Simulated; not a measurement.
# CsAu: properties of a relaxed candidate, part 2 of 2

Aim: for this structure of CsAu, see how the gap depends on the functional.

DFT PBE, scalar-relativistic, plane waves, PAW.

## Step 5: Level of theory: PBE with spin-orbit coupling

The input, input.yaml:

```yaml
crystal:
  lattice:
    - [4.3730489096, 0.0, 0.0]
    - [0.0, 4.3730489096, 0.0]
    - [0.0, 0.0, 4.3730489096]
  atoms:
    - { symbol: Cs, position: [0.5, 0.5, 0.5] }
    - { symbol: Au, position: [0.0, 0.0, 0.0] }
basis:
  ecutwfc: 420
kpoints:
  mp_grid: { grid: [6, 6, 6] }
  band_path:
    path:
      - [[0.0, 0.0, 0.0], [0.0, 0.5, 0.0], [0.5, 0.5, 0.0], [0.0, 0.0, 0.0], [0.5, 0.5, 0.5], [0.0, 0.5, 0.0]]
      - [[0.5, 0.5, 0.5], [0.5, 0.5, 0.0]]
    npoints: 10
hamiltonian:
  xc: pbe
scf:
  occupations: { method: gaussian, width: 0.02 }
output:
  forces: true
  stress: true
  eigenvalues: true
  populations: true
  dos: { projected: true, de: 0.02 }
  bader: false
magnetization:
  noncollinear: true
  spin_orbit: true
```

Started as:

```bash
dft run input.yaml --threads 1 --pin off --max-ram 2048MiB --backend cpu --events-out ev --progress --plain --runs-dir out
```

The program printed:

```text
Warning: RAYON_NUM_THREADS=1 ignored (pool sized by the plan → 1); use --threads N
Engine: dft, x86_64-unknown-linux-gnu
Pseudopotentials: kind: paw_fr
Pseudopotential: Cs, paw_fr, valence charge 9, recommended cutoff 420 eV (normal), Cs.paw#standard-fr
Pseudopotential: Au, paw_fr, valence charge 19, recommended cutoff 420 eV (normal), Au.paw#standard-fr
Functional definition: PBE
  parameter kappa = 0.804
  parameter beta = 0.06672455060314922
  exchange = pbe_x(kappa = kappa, mu = beta*pi^2/3)
  correlation = pbe_c(beta = beta)
non-collinear run that drives no moment, with spin-orbit: no starting moment large enough to seed its density (crystal.atoms[].spin), no starting occupations that ask for one, no magnetisation constraint and no magnetic field, so the semilocal B_xc is pinned to zero
Crystal: 2 atoms, lattice volume = 83.628 Å³
Basis set: ecut = 420 eV, 1647 PW (Γ), exchange–correlation on 60×60×60 points (8 copies of the dense FFT grid, shifted against one another)
Bands: 36, of which v1, the nominal top of the filled ones, is band 28 counted from 1 (27 counted from 0)
Symmetry: 48 space group operations + 48 with time reversal
Magnetic group: BNS 221.93 (UNI 1595), of the structure as read, at distance tolerance 4.4e-5 Å
k-points: 20 of 216
Projection manifold: j_resolved (fully-relativistic pseudo-atomic orbitals)
Non-local potential: Cs, projectors of the file, l = 0: 3, l = 1: 4, l = 2: 4, l = 3: 4
Non-local potential: Au, projectors of the file, l = 0: 3, l = 1: 4, l = 2: 4, l = 3: 2
PAW form: soft (Blöchl's): semilocal exchange-correlation on the pseudo side does not see the compensation charge
PAW one-centre angular grid: Cs, 194 points (default); XC on 64 Gauss nodes
PAW one-centre angular grid: Au, 590 points (default); XC on 64 Gauss nodes
Initial density: superposition of atomic densities (chi_scale 0.1, normalization cell, long waves kept (reshape's long-wave potential 0.00 eV rms))
Initial wavefunctions: pseudopotential atomic-orbital guess
Functional: x = pbe(κ = 0.804, μ = 0.2195149727645171), c = pbe(β = 0.06672455060314922)
SCF iter   1: F=—  HF=-18866.422433 eV  |F-HF|=—  |Δ(HF+E_count)|=         —  Δρ=1.28e-1  dr2=2.70e1  dr2_m=0.00e0 (ungated)  ethr=3.10e-3  |M|=0.00e0 ∫|m|=0.00e0 μB  |m|>n=0.0e0 m-floor=0.0e0 τ_xc=0.0e0  β_m=0.30  ⟨swp⟩=9.3  Hψ=1987  notcnv=0  defer=2
preconditioner: auto → Resta (q_TF=auto, 2.273 Å⁻¹)  ε∞=7.5  [insulator: Δε(μ)=0.035 eV  Ē_g=6.783 eV  σ=0.020 eV  W_gap=0.76  n_scr=18 (ndim 8)  ℏωp=17.2 eV  f_vac=0.000  D(μ)=1.40/eV (n_scr^D=6)  ε∞_Penn≈7.5]
spin=Noncollinear: Resta preconditioning applied to the charge; magnetization (m_x, m_y, m_z) channels mix plain (no charge-response kernel on spin).
SCF iter   2: F=—  HF=-18862.621375 eV  |F-HF|=—  |Δ(HF+E_count)|=    3.80e0  Δρ=2.37e-2  dr2=9.68e-1  dr2_m=0.00e0 (ungated)  ethr=3.10e-3  |M|=0.00e0 ∫|m|=0.00e0 μB  |m|>n=0.0e0 m-floor=0.0e0 τ_xc=0.0e0  β_m=0.32  ⟨swp⟩=3.2  Hψ=857  notcnv=0  defer=54
SCF iter   3: F=—  HF=-18862.432163 eV  |F-HF|=—  |Δ(HF+E_count)|=   1.89e-1  Δρ=1.39e-2  dr2=3.06e-1  dr2_m=0.00e0 (ungated)  ethr=3.10e-3  |M|=0.00e0 ∫|m|=0.00e0 μB  |m|>n=0.0e0 m-floor=0.0e0 τ_xc=0.0e0  β_m=0.66  ⟨swp⟩=2.1  Hψ=480  notcnv=0  defer=56
SCF iter   4: F=—  HF=-18862.360463 eV  |F-HF|=—  |Δ(HF+E_count)|=   7.17e-2  Δρ=8.48e-3  dr2=9.08e-2  dr2_m=0.00e0 (ungated)  ethr=1.09e-3  |M|=0.00e0 ∫|m|=0.00e0 μB  |m|>n=0.0e0 m-floor=0.0e0 τ_xc=0.0e0  β_m=0.83  ⟨swp⟩=3.1  Hψ=782  notcnv=0  defer=60
SCF iter   5: F=—  HF=-18862.340042 eV  |F-HF|=—  |Δ(HF+E_count)|=   2.04e-2  Δρ=2.02e-3  dr2=6.11e-3  dr2_m=0.00e0 (ungated)  ethr=3.24e-4  |M|=0.00e0 ∫|m|=0.00e0 μB  |m|>n=0.0e0 m-floor=0.0e0 τ_xc=0.0e0  β_m=0.92  ⟨swp⟩=2.0  Hψ=610  notcnv=0  defer=62
SCF iter   6: F=—  HF=-18862.339463 eV  |F-HF|=—  |Δ(HF+E_count)|=   5.79e-4  Δρ=4.59e-4  dr2=3.80e-4  dr2_m=0.00e0 (ungated)  ethr=2.18e-5  |M|=0.00e0 ∫|m|=0.00e0 μB  |m|>n=0.0e0 m-floor=0.0e0 τ_xc=0.0e0  β_m=0.96  ⟨swp⟩=2.0  Hψ=498  notcnv=0  defer=62
SCF iter   7: F=—  HF=-18862.339489 eV  |F-HF|=—  |Δ(HF+E_count)|=   2.56e-5  Δρ=1.57e-4  dr2=4.99e-5  dr2_m=0.00e0 (ungated)  ethr=1.36e-6  |M|=0.00e0 ∫|m|=0.00e0 μB  |m|>n=0.0e0 m-floor=0.0e0 τ_xc=0.0e0  β_m=0.98  ⟨swp⟩=2.0  Hψ=449  notcnv=0  defer=62
SCF iter   8: F=—  HF=-18862.339478 eV  |F-HF|=—  |Δ(HF+E_count)|=   1.08e-5  Δρ=5.66e-5  dr2=6.37e-6  dr2_m=0.00e0 (ungated)  ethr=1.78e-7  |M|=0.00e0 ∫|m|=0.00e0 μB  |m|>n=0.0e0 m-floor=0.0e0 τ_xc=0.0e0  β_m=0.99  ⟨swp⟩=2.0  Hψ=447  notcnv=0  defer=62
SCF iter   9: F=—  HF=-18862.339476 eV  |F-HF|=—  |Δ(HF+E_count)|=   1.48e-6  Δρ=1.14e-5  dr2=2.31e-7  dr2_m=0.00e0 (ungated)  ethr=2.27e-8  |M|=0.00e0 ∫|m|=0.00e0 μB  |m|>n=0.0e0 m-floor=0.0e0 τ_xc=0.0e0  β_m=0.99  ⟨swp⟩=2.0  Hψ=449  notcnv=0  defer=62
SCF iter  10: F=-18862.339476 eV  HF=-18862.339476 eV  |F-HF|=1.32e-9  |Δ(HF+E_count)|=   2.43e-8  Δρ=1.14e-6  dr2=8.65e-10  dr2_m=0.00e0 (ungated)  ethr=3.57e-10  |M|=0.00e0 ∫|m|=0.00e0 μB  |m|>n=0.0e0 m-floor=0.0e0 τ_xc=0.0e0  ⟨swp⟩=12.8  Hψ=1790  notcnv=0
SCF 1 converged in 10 iterations: F = -18862.339476 eV  dr2 = 8.65e-10
NSCF: frozen V_eff on 62 k-points
SCF converged after 10 iterations
Magnetization: |M| = 0.0000 μB,  M = (+0.0000, +0.0000, +0.0000) μB
Absolute magnetization: 0.0000 μB (∫|m|)
  site 0: m = (+0.0000, +0.0000, +0.0000) μB, |m| = 0.0000 μB  (R = 1.56 Å)
  site 1: m = (+0.0000, +0.0000, +0.0000) μB, |m| = 0.0000 μB  (R = 1.56 Å)
Free energy (F): -18862.339476 eV
Harris-Foulkes:  -18862.339476 eV  (|F-HF|=1.32e-9)
Internal energy: -18862.339476 eV  (E = F + TS)
E sigma→0 (E₀):  -18862.339476 eV
Fermi energy:    6.737414 eV
--- Per-component energies (eV) ---
  E_band       = -483.843588
  E_kinetic    = 751.055275
  E_local      = -3411.823928  (includes V_loc(G=0)·N_el)
  E_nonlocal   = 89.801655
  E_hartree    = 1434.092788
  E_xc         = -402.773177
  E_vxc        = -401.912827  (∫ρ·V_xc dr)
  E_paw        = -14806.409701  (= ΣΔE_a)
  E_vpaw       = -379.151501  (= ΣTr[D̂ρ^β])
  E_aug_tail   = 0.001317  (compensation charges beyond the density's cutoff)
  E_ewald      = -2516.283706
  E_smearing   = -0.000000  (= −TS)
  E_closure    = 0.000000  (closes the sum)
  Σ components = -18862.339476   (vs F -18862.339476, Δ=0.00e0)
--- Forces (eV/Å), atoms counted from 1 ---
  atom   1  Cs    -0.00000000     0.00000000     0.00000000
  atom   2  Au     0.00000000    -0.00000000    -0.00000000
  max |Σ_I F_I| component: 2.79e-29 eV/Å
--- Stress (GPa, compression-positive) ---
       -0.063777      -0.000000       0.000000
        0.000000      -0.063777       0.000000
        0.000000       0.000000      -0.063777
  P = ⅓ Tr σ = -0.0638 GPa (-0.638 kbar)
--- Band table (eV; the first three rows and the last of 20) ---
  k-point 0: bands = ["-96.9884", "-96.9884", "-60.7437", "-60.7437", "-44.2305", "-44.2305", "-44.2305", "-44.2305", "-15.2100", "-15.2100", "-2.9987", "-2.9987", "-1.3352", "-1.3352", "-1.3352", "-1.3352", "3.2157", "3.2157", "3.2157", "3.2157", "3.4269", "3.4269", "4.6333", "4.6333", "4.6333", "4.6333", "4.8609", "4.8609", "10.3098", "10.3098", "10.3098", "10.3098", "11.5815", "11.5815", "12.8464", "12.8464"]
  k-point 1: bands = ["-96.9884", "-96.9884", "-60.7437", "-60.7437", "-44.2306", "-44.2306", "-44.2305", "-44.2305", "-15.2003", "-15.2003", "-3.0417", "-3.0417", "-1.4667", "-1.4667", "-1.3244", "-1.3244", "3.2249", "3.2249", "3.2553", "3.2553", "3.7576", "3.7576", "4.6492", "4.6492", "4.6820", "4.6820", "4.8638", "4.8638", "9.8569", "9.8569", "10.3182", "10.3182", "11.3573", "11.3573", "12.0682", "12.0682"]
  k-point 2: bands = ["-96.9884", "-96.9884", "-60.7437", "-60.7437", "-44.2308", "-44.2308", "-44.2305", "-44.2305", "-15.1807", "-15.1807", "-3.1448", "-3.1448", "-1.6722", "-1.6722", "-1.3028", "-1.3028", "3.2438", "3.2438", "3.3256", "3.3256", "4.4865", "4.4865", "4.6821", "4.6821", "4.8715", "4.8715", "4.8733", "4.8733", "8.2951", "8.2951", "10.3362", "10.3362", "10.7735", "10.7735", "11.2023", "11.2023"]
  k-point 19: bands = ["-96.9884", "-96.9884", "-60.7437", "-60.7437", "-44.2310", "-44.2310", "-44.2310", "-44.2310", "-15.0996", "-15.0996", "-3.3310", "-3.3310", "-1.8023", "-1.8023", "-1.8023", "-1.8023", "3.4154", "3.4154", "3.4154", "3.4154", "4.7846", "4.7846", "4.9970", "4.9970", "4.9970", "4.9970", "6.2089", "6.2089", "7.6359", "7.6359", "8.1456", "8.1456", "8.1456", "8.1456", "14.5178", "14.5178"]
--- Löwdin populations: 2 sites ---
  site symbol       q [e]
     0     Cs      8.3327
     1     Au     19.5817
  spilling = 0.003059 (of n_electrons = 28.000000)
```

It took 10 s on 1 thread of AMD EPYC 9R45 (Zen 5), shared host; peak memory 0.57 GiB.

Per atom:

```csv
atom,Löwdin electrons
Cs1,8.33
Au2,19.58
```

From bands.tsv, the levels nearest the gap at the path's corners, in eV from the valence-band top:

```
point  band 25  band 26  band 27  band 28  band 29  band 30  band 31  band 32
    Γ    -1.58    -1.58    -1.35    -1.35     4.10     4.10     4.10     4.10
    X    -1.33    -1.33    -0.80    -0.80     1.06     1.06     4.14     4.14
    M    -1.30    -1.30    -0.91    -0.91     3.24     3.24     3.55     3.55
    Γ    -1.58    -1.58    -1.35    -1.35     4.10     4.10     4.10     4.10
    R    -1.21    -1.21     0.00     0.00     1.43     1.43     1.94     1.94
    X    -1.33    -1.33    -0.80    -0.80     1.06     1.06     4.14     4.14
    R    -1.21    -1.21     0.00     0.00     1.43     1.43     1.94     1.94
    M    -1.30    -1.30    -0.91    -0.91     3.24     3.24     3.55     3.55
```

Highest filled and lowest empty level along the path:

```
distance (1/Å)  highest filled (eV)  lowest empty (eV)
          0.00                -1.35               4.10
          0.29                -1.34               3.38
          0.57                -1.09               1.50
          0.86                -0.83               1.23
          1.15                -0.93               2.32
          1.44                -0.91               3.24
          1.84                -1.16               2.57
          2.25                -1.35               3.96
          2.70                -1.35               3.95
          3.20                -1.12               2.67
          3.70                 0.00               1.43
          4.10                -0.81               2.20
          4.51                -0.85               1.38
          4.78                -0.08               1.49
          5.07                -0.74               2.25
          5.36                -0.91               3.18
```

States per cell in windows of 1 eV, from dos.tsv and pdos.tsv (zero at the valence-band top):

| from | to | total | Cs 6s | Cs 5p | Au 6s | Au 5d |
| --- | --- | --- | --- | --- | --- | --- |
| -8 | -7 | 3.60 | 0.03 | 3.51 | 0.03 | 0.03 |
| -7 | -6 | 0.00 | 0.00 | 0.00 | 0.00 | 0.00 |
| -6 | -5 | 0.00 | 0.00 | 0.00 | 0.00 | 0.00 |
| -5 | -4 | 0.00 | 0.00 | 0.00 | 0.00 | 0.00 |
| -4 | -3 | 0.41 | 0.00 | 0.00 | 0.00 | 0.41 |
| -3 | -2 | 3.75 | 0.07 | 0.02 | 0.09 | 3.55 |
| -2 | -1 | 6.95 | 0.20 | 0.08 | 0.90 | 5.71 |
| -1 | 0 | 0.89 | 0.02 | 0.02 | 0.60 | 0.24 |
| 0 | 1 | 0.00 | 0.00 | 0.00 | 0.00 | 0.00 |
| 1 | 2 | 0.24 | 0.15 | 0.00 | 0.01 | 0.00 |
| 2 | 3 | 1.84 | 0.72 | 0.02 | 0.11 | 0.02 |
| 3 | 4 | 1.69 | 0.09 | 0.00 | 0.04 | 0.01 |

The solved bands begin to run out at 4.7 eV, so nothing above is shown.

A further 12 or so states lie below the table's range.

## Step 6: Band edges anywhere in the zone (PBE with spin-orbit coupling)

The input, input.yaml:

```yaml
crystal:
  lattice:
    - [4.3730489096, 0.0, 0.0]
    - [0.0, 4.3730489096, 0.0]
    - [0.0, 0.0, 4.3730489096]
  atoms:
    - { symbol: Cs, position: [0.5, 0.5, 0.5] }
    - { symbol: Au, position: [0.0, 0.0, 0.0] }
basis:
  ecutwfc: 420
kpoints:
  mp_grid: { grid: [6, 6, 6] }
  band_path: { path: [VBM, CBM], npoints: 2 }
hamiltonian:
  xc: pbe
scf:
  occupations: { method: gaussian, width: 0.02 }
output:
  forces: false
  stress: false
  eigenvalues: true
magnetization:
  noncollinear: true
  spin_orbit: true
checkpoint:
  read: start.run
  write: ck
  compress: false
  write_wavefunctions: false
  write_every: 100000
```

Started as:

```bash
dft run input.yaml --threads 1 --pin off --max-ram 2048MiB --backend cpu --events-out ev --progress --plain --runs-dir out
```

The program printed, shortened:

```text
[...]
SCF converged after 3 iterations
Magnetization: |M| = 0.0000 μB,  M = (+0.0000, +0.0000, +0.0000) μB
Absolute magnetization: 0.0000 μB (∫|m|)
  site 0: m = (+0.0000, +0.0000, +0.0000) μB, |m| = 0.0000 μB  (R = 1.56 Å)
  site 1: m = (+0.0000, +0.0000, +0.0000) μB, |m| = 0.0000 μB  (R = 1.56 Å)
Free energy (F): -18862.339474 eV
[...]
E sigma→0 (E₀):  -18862.339474 eV
Fermi energy:    6.737438 eV
[...]
--- Band table (eV; the first three rows and the last of 20) ---
[...]
```

Wall time 11 s (1 thread of AMD EPYC 9R45 (Zen 5), shared host); peak memory 0.5 GiB.

## Step 7: Levels beside the edges (PBE with spin-orbit coupling)

input.yaml: that of step 6 with these lines changed.

```diff
@@ -12,3 +12,2 @@
   mp_grid: { grid: [6, 6, 6] }
-  band_path: { path: [VBM, CBM], npoints: 2 }
 hamiltonian:
@@ -21,2 +20,35 @@
   eigenvalues: true
+  eigenstates:
+    kpoints:
+      - [0.5, 0.5, 0.5]
+      - [0.513919847, 0.5, 0.5]
+      - [0.486080153, 0.5, 0.5]
+      - [0.5, 0.513919847, 0.5]
+      - [0.5, 0.486080153, 0.5]
+      - [0.5, 0.5, 0.513919847]
+      - [0.5, 0.5, 0.486080153]
+      - [0.509842818, 0.509842818, 0.5]
+      - [0.490157182, 0.490157182, 0.5]
+      - [0.509842818, 0.5, 0.509842818]
+      - [0.490157182, 0.5, 0.490157182]
+      - [0.5, 0.509842818, 0.509842818]
+      - [0.5, 0.490157182, 0.490157182]
+      - [0.508036627, 0.508036627, 0.508036627]
+      - [0.491963373, 0.491963373, 0.491963373]
+      - [0.0, 0.0, 0.5]
+      - [0.013919847, 0.0, 0.5]
+      - [-0.013919847, 0.0, 0.5]
+      - [0.0, 0.013919847, 0.5]
+      - [0.0, -0.013919847, 0.5]
+      - [0.0, 0.0, 0.513919847]
+      - [0.0, 0.0, 0.486080153]
+      - [0.009842818, 0.009842818, 0.5]
+      - [-0.009842818, -0.009842818, 0.5]
+      - [0.009842818, 0.0, 0.509842818]
+      - [-0.009842818, 0.0, 0.490157182]
+      - [0.0, 0.009842818, 0.509842818]
+      - [0.0, -0.009842818, 0.490157182]
+      - [0.008036627, 0.008036627, 0.508036627]
+      - [-0.008036627, -0.008036627, 0.491963373]
+    e_range: [-2.557453, 2.557453]
 magnetization:
```

Started as:

```bash
dft run input.yaml --threads 1 --pin off --max-ram 2048MiB --backend cpu --events-out ev --progress --plain --runs-dir out
```

The program printed, shortened:

```text
[...]
NSCF: frozen V_eff on 30 k-points
SCF converged after 3 iterations
Magnetization: |M| = 0.0000 μB,  M = (+0.0000, +0.0000, +0.0000) μB
Absolute magnetization: 0.0000 μB (∫|m|)
  site 0: m = (+0.0000, +0.0000, +0.0000) μB, |m| = 0.0000 μB  (R = 1.56 Å)
  site 1: m = (+0.0000, +0.0000, +0.0000) μB, |m| = 0.0000 μB  (R = 1.56 Å)
Free energy (F): -18862.339474 eV
[...]
E sigma→0 (E₀):  -18862.339474 eV
Fermi energy:    6.737438 eV
[...]
--- Band table (eV; the first three rows and the last of 20) ---
[...]
```

Run time: 8.2 s. Hardware: 1 thread of AMD EPYC 9R45 (Zen 5), shared host; peak memory 0.5 GiB.

The search puts the valence top at k = (0.500, 0.500, 0.500) and the conduction bottom at (0.000, 0.000, 0.500), 1.06 eV apart.

Curvature masses (electron masses; step 0.02 1/Å; n/a where the band is flat or the point is no extremum):

```
 carrier       band     x     y     z  [110]  [101]  [011]  [111]
    hole  28 spinor  0.23  0.23  0.23   0.23   0.23   0.23   0.23
    hole  27 spinor  0.23  0.23  0.23   0.23   0.23   0.23   0.23
electron  29 spinor  0.44  0.44  0.15   0.44   0.22   0.22   0.27
electron  30 spinor  0.44  0.44  0.15   0.44   0.22   0.22   0.27
```

## Step 8: Comparison of the levels of theory

```csv
level,gap (eV),pressure (GPa),CPU time,against the first
PBE,1.08,0.0,7.6 s,× 1
r2SCAN,1.41,-0.8,10 s,× 1.3
PBE with spin-orbit coupling,1.06,-0.1,9.9 s,× 1.3
```

All at the geometry relaxed with the first. The spin-orbit run may use another mesh or path, so its gap and time are not quite like for like.

## Step 9: What came out

The summary covers parts 1 to 2.

| quantity | value |
| --- | --- |
| gap (r2SCAN) | 1.40 eV, indirect on the path |
| Bader charges (r2SCAN) | Cs +0.78, Au -0.78 e |
| gap over the zone (r2SCAN) | 1.41 eV, indirect |
| valence top, conduction bottom (fractional k) (r2SCAN) | (0.500, 0.500, 0.500), (0.000, 0.000, 0.500) |
| hole masses (r2SCAN) | 0.25 to 0.25 m0 along the directions sampled |
| electron masses (r2SCAN) | 0.16 to 0.45 m0 along the directions sampled |
| gap (PBE with spin-orbit coupling) | 1.06 eV, indirect on the path |
| gap over the zone (PBE with spin-orbit coupling) | 1.06 eV, indirect |
| valence top, conduction bottom (fractional k) (PBE with spin-orbit coupling) | (0.500, 0.500, 0.500), (0.000, 0.000, 0.500) |
| hole masses (PBE with spin-orbit coupling) | 0.23 to 0.23 m0 along the directions sampled |
| electron masses (PBE with spin-orbit coupling) | 0.15 to 0.44 m0 along the directions sampled |

**Reading.** The gap runs from 1.06 eV with PBE with spin-orbit coupling to 1.41 eV with r2SCAN. Spin-orbit coupling moves it by -0.03 eV. At this fixed cell r2SCAN gives -0.8 GPa, so it would relax to a smaller volume. Only the runs so marked include spin-orbit coupling; the others lack it, which matters for elements this heavy.
